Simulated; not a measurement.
Write a Python script for the program through its Python package that makes energies of removing a hydrogen of CH5MgNO, SMILES C[O][Mg][NH2]. Level of theory (for the species named): PBE0, 6-31G* basis, multiplicity 1, D4 dispersion.

```xyz
9

C     0.7851    1.2939   -1.0794
O     1.5084    0.2490   -0.6918
Mg    0.2458   -0.8605    0.4107
N    -0.9315   -2.0084    1.5808
H     1.3500    2.0094   -1.7393
H     0.3796    1.9045   -0.1975
H    -0.1078    0.9792   -1.6713
H    -1.7909   -2.2284    0.9771
H    -1.3501   -1.3850    2.3937
```

`bde_ch5mgno.py`:
```python
"""Cost of removing each kind of hydrogen from CH5MgNO, fragments frozen."""

import dft as az


def energy_of(molecule, charge=0, unpaired=0):
    calc = molecule.calculation().basis(gaussian="6-31G*").functional("PBE0", dispersion="d4")
    if charge:
        calc = calc.charge(charge)
    if unpaired:
        calc = calc.spin("collinear", total=unpaired)
    return calc.run().report["free_energy_ev"]

def without(molecule, index):
    rest = az.Crystal.molecule()
    for i, site in enumerate(molecule.cartesian_sites):
        if i != index:
            rest = rest.atom(site.symbol, site.position_ang)
    return rest

system = (
    az.Crystal.molecule()
    .atom("C", [0.7851, 1.2939, -1.0794])
    .atom("O", [1.5084, 0.249, -0.6918])
    .atom("Mg", [0.2458, -0.8605, 0.4107])
    .atom("N", [-0.9315, -2.0084, 1.5808])
    .atom("H", [1.35, 2.0094, -1.7393])
    .atom("H", [0.3796, 1.9045, -0.1975])
    .atom("H", [-0.1078, 0.9792, -1.6713])
    .atom("H", [-1.7909, -2.2284, 0.9771])
    .atom("H", [-1.3501, -1.385, 2.3937])
)

whole = energy_of(system, 0)
hydrogen = energy_of(az.Crystal.molecule().atom("H", (0, 0, 0)), 0, 1)
print(f"E(molecule) = {whole:.5f} eV, E(H) = {hydrogen:.5f} eV")
for index in [6, 8]:
    radical = energy_of(without(system, index), 0, 1)
    print(f"H{index}: homolysis {(radical + hydrogen - whole):.3f} eV")
```

Output of `python bde_ch5mgno.py`:
```text
E(molecule) = -10091.37731 eV, E(H) = -13.58146 eV
H6: homolysis 4.035 eV
H8: homolysis 4.600 eV
```

Caveats:
- Total energies depend on the basis set; only differences at equal settings carry meaning.
- The geometry is a force-field or estimated start, not a minimum of this method, and the basis set is short of its limit. All parts are taken at fixed geometry, without zero-point energy.
- Hardware and time: 9.3 s on 1 thread of Arm Neoverse V2, with other jobs on the host, peak memory 0.23 GiB.
